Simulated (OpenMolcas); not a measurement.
# Tb³⁺ in CsCaF3: CASSCF levels and susceptibility

Which state of Tb³⁺ lies lowest among these ligands, how large is the field, and what χT follows?

Program: OpenMolcas 26.06. Level of theory: state-averaged CASSCF, spin-orbit coupling by RASSI with atomic mean-field integrals. These are calculated values, not measurements, unless marked.

### Step 1. The atom as given

* Species: Tb³⁺ (terbium, Z = 65, 62 electrons)
* Basis: ANO-RCC-VDZP [7s6p4d2f1g], 152 functions with the ligands
* Scalar Hamiltonian: DKH2, point nucleus
* Inactive shells: 1s 2s 2p 3s 3p 3d 4s 4p 4d 5s 5p of the metal, and all ligand shells
* Active space: 8 electrons in 7 orbitals (4f)
* Some configurations of this space: 4f8
* Orbitals: optimised for the highest spin of each parity, averaged over all roots

The outer shells:

4f8
```
4f [↑↓][↑ ][↑ ][↑ ][↑ ][↑ ][↑ ]
```

Tb³⁺ is taken with its 6 nearest fluoride ions at 2.263 Å, on the cation site of CsCaF3 (a = 4.526 Å). The rest of the host is ab initio model potentials to 7.6 Å and point charges beyond; the distance is set by hand, nothing relaxes, and no local charge compensation is placed. Ligand basis ANO-RCC-VDZP.

```xyz
15

Tb    0.0000    0.0000    0.0000
F     2.2630    0.0000    0.0000
F     0.0000    2.2630    0.0000
F    -2.2630    0.0000    0.0000
F     0.0000   -2.2630    0.0000
F     0.0000    0.0000    2.2630
F     0.0000    0.0000   -2.2630
Cs    2.2630   -2.2630   -2.2630
Cs   -2.2630    2.2630    2.2630
Cs    2.2630   -2.2630    2.2630
Cs   -2.2630    2.2630   -2.2630
Cs    2.2630    2.2630   -2.2630
Cs   -2.2630   -2.2630    2.2630
Cs    2.2630    2.2630    2.2630
Cs   -2.2630   -2.2630   -2.2630
```

The work runs as a chain of OpenMolcas steps in one folder; each step below is one input file. Labels, J, g values, rates, χT and fits are worked out afterwards by a script from the matrices that RASSI stores.

### Step 2. Basis and integrals

File a.inp:

```
&GATEWAY
Basis set
Tb.ANO-RCC-VDZP.
Tb1 0.0 0.0 0.0 Angstrom
End of basis
Basis set
F.ANO-RCC-VDZP.
L1 2.263000 0.000000 0.000000 Angstrom
L2 0.000000 2.263000 0.000000 Angstrom
L3 0.000000 0.000000 2.263000 Angstrom
End of basis
Basis set
Cs.EMB-AIMP.Lopez-Moraza.0s.0s.ECP.CsCaF3.
PseudoCharge
* 16 symmetry-unique lattice sites within 7.6 angstrom
End of basis
Basis set
Ca.EMB-AIMP.Lopez-Moraza.0s.0s.ECP.CsCaF3.
PseudoCharge
* 9 symmetry-unique lattice sites within 7.6 angstrom
End of basis
Basis set
F.EMB-AIMP.Lopez-Moraza.0s.0s.ECP.CsCaF3.
PseudoCharge
* 27 symmetry-unique lattice sites within 7.6 angstrom
End of basis
Symmetry
XYZ
AngMom=0.0 0.0 0.0
AMFI
RICD
XField
1537 Angstrom 0
* Evjen-weighted lattice charges
&SEWARD
```

The run is started by

```bash
$ OMP_NUM_THREADS=1 MOLCAS_MEM=2457 MOLCAS_PROJECT=a pymolcas a.inp > a.log
```

Output:

```text
Basis set label: TB.ANO-RCC...7S6P4D2F1G.

      Electronic valence basis set:
      ------------------
      Associated Effective Charge  65.000000 au
      Associated Actual Charge     65.000000 au
      Nuclear Model: Point charge

      Shell  nPrim  nBasis  Cartesian Spherical Contaminant
         s      25       7        X
         p      22       6        X
         d      15       4                 X
         f      11       2                 X
         g       4       1                 X
                  Relativistic Douglas-Kroll-Hess integrals:
                    - DKH order of Hamiltonian: 2
                    - DKH order of Properties : 0
                  Atomic mean-field integrals
```

### Step 3. Reference wave functions, septets, 7 roots

File a.inp:

```
&RASSCF
FileOrb=start.orb
Symmetry=1
Spin=7
nActEl=8 0 0
Inactive=30 27
Ras2=0 7
CIRoot=7 7 1
SDav=7
CIMx=300
Iter=150 100
PrWF=0.3
OrbListing=Nothing
MaxOrb=0
LevShft=1.0
>>> COPY $Project.JobIph JOB001
```

start.orb holds start orbitals that the driver prepared beforehand, or those of the step before.

Output:

```text
Wave function specifications:
      -----------------------------

      Number of closed shell electrons         114
      Number of electrons in active shells       8
      Max number of holes in RAS1 space          0
      Max nr of electrons in RAS3 space          0
      Number of inactive orbitals               57
      Number of active orbitals                  7
      Number of secondary orbitals              88
      Spin quantum number                      3.0
      State symmetry                             1
Orbital specifications:
      -----------------------

      Symmetry species                           1   2
                                                ag  au
      Frozen orbitals                            0   0
      Inactive orbitals                         30  27
      Active orbitals                            0   7
      RAS1 orbitals                              0   0
      RAS2 orbitals                              0   7
      RAS3 orbitals                              0   0
      Secondary orbitals                        48  40
      Deleted orbitals                           0   0
      Number of basis functions                 78  74
      Number of CSFs                             7
      Number of root(s) required                 7
      Iter CI   SX   CI       RASSCF       Energy    max ROT     max BLB   max BLB  Level Ln srch  Step   QN
          iter iter root      energy       change     param      element    value   shift minimum  type update
 Nr of preliminary CI iterations:   1
      Total energies have been shifted. Add               -12000.00 au
        1   1    9    0  -297.07305232    0.00E+00   5.38E-02   20  58 2 -3.09E-01*  1.23   0.00    SX    NO
        2   1    9    0  -297.68434511   -6.11E-01* -4.84E-02   30  33 1  1.60E-01*  0.73   0.00    SX    NO
        3   1    9    0  -297.77788798   -9.35E-02* -2.45E-02   30  33 1  8.26E-02*  0.75   0.00    SX    NO
        4   1    9    0  -297.79753003   -1.96E-02* -1.34E-02   30  33 1  4.28E-02*  0.66   0.00    SX    NO
        5   1    9    0  -297.80327356   -5.74E-03* -1.30E-02   30  33 1  2.44E-02*  0.70   1.14    QN   YES
        6   1    8    0  -297.80553987   -2.27E-03*  1.96E-03   30  33 1  3.04E-03*  0.67   1.14    QN   YES
        7   1    7    0  -297.80560889   -6.90E-05*  2.95E-04   12  44 2 -1.16E-03*  0.67   1.15    QN   YES
        8   1    6    0  -297.80561448   -5.59E-06*  1.11E-04   27  69 2 -3.47E-04*  0.67   1.33    QN   YES
        9   1    6    0  -297.80561534   -8.55E-07*  4.22E-05   18  51 1 -8.83E-05   0.67   1.19    QN   YES
       10   1    5    0  -297.80561545   -1.11E-07*  2.84E-05   12  44 2  6.50E-05   0.67   1.42    QN   YES
       11   1    5    0  -297.80561548   -2.64E-08*  6.91E-06   10  42 2  1.58E-05   0.67   1.16    QN   YES
       12   1    4    0  -297.80561548   -2.06E-09  -3.40E-06   25  32 1  5.56E-06   0.67   1.32    QN   YES
      Convergence after 12 iterations
       13   1    4    0  -297.80561548   -4.09E-10  -3.40E-06   12  44 2 -2.41E-06   0.67   1.32    QN   YES
      Natural orbitals and occupation numbers for root  1
      sym 2:   1.000000   2.000000   1.000000   1.000000   1.000000   1.000000   1.000000
      Natural orbitals and occupation numbers for root  2
      sym 2:   1.000000   1.000000   1.000000   1.000000   2.000000   1.000000   1.000000
      Natural orbitals and occupation numbers for root  3
      sym 2:   1.000000   1.000000   2.000000   1.000000   1.000000   1.000000   1.000000
::    RASSCF root number  1 Total energy: -12297.80843091
::    RASSCF root number  2 Total energy: -12297.80669193
::    RASSCF root number  3 Total energy: -12297.80669193
::    RASSCF root number  4 Total energy: -12297.80669193
::    RASSCF root number  5 Total energy: -12297.80360055
::    RASSCF root number  6 Total energy: -12297.80360055
::    RASSCF root number  7 Total energy: -12297.80360055
```

### Step 4. Reference wave functions, quintets, 140 roots

File a.inp:

```
&RASSCF
FileOrb=start.orb
Symmetry=1
Spin=5
nActEl=8 0 0
Inactive=30 27
Ras2=0 7
CIRoot=140 140 1
SDav=140
CIMx=300
Iter=150 100
PrWF=0.3
OrbListing=Nothing
MaxOrb=0
CIOnly
LevShft=1.0
>>> COPY $Project.JobIph JOB002
```

Output:

```text
Wave function specifications:
      -----------------------------

      Number of closed shell electrons         114
      Number of electrons in active shells       8
      Max number of holes in RAS1 space          0
      Max nr of electrons in RAS3 space          0
      Number of inactive orbitals               57
      Number of active orbitals                  7
      Number of secondary orbitals              88
      Spin quantum number                      2.0
      State symmetry                             1
Orbital specifications:
      -----------------------

      Symmetry species                           1   2
                                                ag  au
      Frozen orbitals                            0   0
      Inactive orbitals                         30  27
      Active orbitals                            0   7
      RAS1 orbitals                              0   0
      RAS2 orbitals                              0   7
      RAS3 orbitals                              0   0
      Secondary orbitals                        48  40
      Deleted orbitals                           0   0
      Number of basis functions                 78  74
      Number of CSFs                           140
      Number of root(s) required               140
      Iter CI   SX   CI       RASSCF       Energy    max ROT     max BLB   max BLB  Level Ln srch  Step   QN
          iter iter root      energy       change     param      element    value   shift minimum  type update
 Nr of preliminary CI iterations:   1
        1   1    0    0-12297.57206551    0.00E+00   0.00E+00   31  38 2 -2.09E-02*  0.00   0.00    SX    NO
      Natural orbitals and occupation numbers for root  1
      sym 2:   1.225935   1.185056   1.052323   1.072582   1.084709   1.212343   1.167052
      Natural orbitals and occupation numbers for root  2
      sym 2:   1.045337   1.185056   1.219701   1.057364   1.188880   1.108079   1.195583
      Natural orbitals and occupation numbers for root  3
      sym 2:   1.209401   1.123842   1.087098   1.072749   1.087017   1.203126   1.216767
::    RASSCF root number  1 Total energy: -12297.69019141
::    RASSCF root number  2 Total energy: -12297.69019141
::    RASSCF root number  3 Total energy: -12297.69009249
::    RASSCF root number  4 Total energy: -12297.69009249
::    RASSCF root number  5 Total energy: -12297.69009249
::    RASSCF root number  6 Total energy: -12297.67538094
::    RASSCF root number  7 Total energy: -12297.67517239
::    RASSCF root number  8 Total energy: -12297.67517239
::    RASSCF root number  9 Total energy: -12297.67517239
::    RASSCF root number 10 Total energy: -12297.67503704
::    RASSCF root number 11 Total energy: -12297.67503704
::    RASSCF root number 12 Total energy: -12297.67370006
::    RASSCF root number 13 Total energy: -12297.67370006
::    RASSCF root number 14 Total energy: -12297.67370006
::    RASSCF root number 15 Total energy: -12297.67247749
::    RASSCF root number 16 Total energy: -12297.67247749
::    RASSCF root number 17 Total energy: -12297.67247749
::    RASSCF root number 18 Total energy: -12297.67196134
::    RASSCF root number 19 Total energy: -12297.67196134
::    RASSCF root number 20 Total energy: -12297.67168124
::    RASSCF root number 21 Total energy: -12297.67168124
::    RASSCF root number 22 Total energy: -12297.67168124
::    RASSCF root number 23 Total energy: -12297.66797534
::    RASSCF root number 24 Total energy: -12297.66797534
::    RASSCF root number 25 Total energy: -12297.66797534
::    RASSCF root number 26 Total energy: -12297.66694622
::    RASSCF root number 27 Total energy: -12297.66694622
::    RASSCF root number 28 Total energy: -12297.66694622
::    RASSCF root number 29 Total energy: -12297.66694219
::    RASSCF root number 30 Total energy: -12297.66694219
```

CIOnly: the orbitals of an earlier block are kept, and only the CI is solved.

### Step 5. Reference wave functions, triplets, 162 roots

File a.inp:

```
&RASSCF
FileOrb=start.orb
Symmetry=1
Spin=3
nActEl=8 0 0
Inactive=30 27
Ras2=0 7
CIRoot=162 162 1
SDav=588
CIMx=300
Iter=150 100
PrWF=0.3
OrbListing=Nothing
MaxOrb=0
CIOnly
LevShft=1.0
>>> COPY $Project.JobIph JOB003
```

The run is started by

```bash
$ OMP_NUM_THREADS=1 MOLCAS_MEM=2457 MOLCAS_PROJECT=a pymolcas a.inp > a.log
```

Output:

```text
Wave function specifications:
      -----------------------------

      Number of closed shell electrons         114
      Number of electrons in active shells       8
      Max number of holes in RAS1 space          0
      Max nr of electrons in RAS3 space          0
      Number of inactive orbitals               57
      Number of active orbitals                  7
      Number of secondary orbitals              88
      Spin quantum number                      1.0
      State symmetry                             1
Orbital specifications:
      -----------------------

      Symmetry species                           1   2
                                                ag  au
      Frozen orbitals                            0   0
      Inactive orbitals                         30  27
      Active orbitals                            0   7
      RAS1 orbitals                              0   0
      RAS2 orbitals                              0   7
      RAS3 orbitals                              0   0
      Secondary orbitals                        48  40
      Deleted orbitals                           0   0
      Number of basis functions                 78  74
      Number of CSFs                           588
      Number of root(s) required               162
      Iter CI   SX   CI       RASSCF       Energy    max ROT     max BLB   max BLB  Level Ln srch  Step   QN
          iter iter root      energy       change     param      element    value   shift minimum  type update
 Nr of preliminary CI iterations:   1
        1   1    0    0-12297.56430830    0.00E+00   0.00E+00   32  39 2 -2.20E-02*  0.00   0.00    SX    NO
      Natural orbitals and occupation numbers for root  1
      sym 2:   1.107576   1.092907   1.183927   1.112120   1.195966   1.111649   1.195855
      Natural orbitals and occupation numbers for root  2
      sym 2:   1.102627   1.117375   1.195549   1.095856   1.198562   1.108707   1.181323
      Natural orbitals and occupation numbers for root  3
      sym 2:   1.117412   1.102577   1.195563   1.108679   1.181291   1.095901   1.198577
::    RASSCF root number  1 Total energy: -12297.59251369
::    RASSCF root number  2 Total energy: -12297.59251369
::    RASSCF root number  3 Total energy: -12297.59251369
::    RASSCF root number  4 Total energy: -12297.58742812
::    RASSCF root number  5 Total energy: -12297.58742812
::    RASSCF root number  6 Total energy: -12297.58742812
::    RASSCF root number  7 Total energy: -12297.58740169
::    RASSCF root number  8 Total energy: -12297.58740169
::    RASSCF root number  9 Total energy: -12297.58740169
::    RASSCF root number 10 Total energy: -12297.58732903
::    RASSCF root number 11 Total energy: -12297.58732903
::    RASSCF root number 12 Total energy: -12297.58693045
::    RASSCF root number 13 Total energy: -12297.58693045
::    RASSCF root number 14 Total energy: -12297.58693045
::    RASSCF root number 15 Total energy: -12297.58670890
::    RASSCF root number 16 Total energy: -12297.58670890
::    RASSCF root number 17 Total energy: -12297.58670890
::    RASSCF root number 18 Total energy: -12297.58664814
::    RASSCF root number 19 Total energy: -12297.58664814
::    RASSCF root number 20 Total energy: -12297.58664814
::    RASSCF root number 21 Total energy: -12297.58653875
::    RASSCF root number 22 Total energy: -12297.58653875
::    RASSCF root number 23 Total energy: -12297.58642594
::    RASSCF root number 24 Total energy: -12297.58642594
::    RASSCF root number 25 Total energy: -12297.58642594
::    RASSCF root number 26 Total energy: -12297.58631220
::    RASSCF root number 27 Total energy: -12297.58291231
::    RASSCF root number 28 Total energy: -12297.58291231
::    RASSCF root number 29 Total energy: -12297.58291231
::    RASSCF root number 30 Total energy: -12297.58288081
```

CIOnly: the orbitals of an earlier block are kept, and only the CI is solved.

(Part 1 of 2 ends here.)

The OpenMolcas run behind this (15 atoms in its input) needed 86 s of wall time on one thread of Arm Neoverse V1. The machine was shared with other jobs.
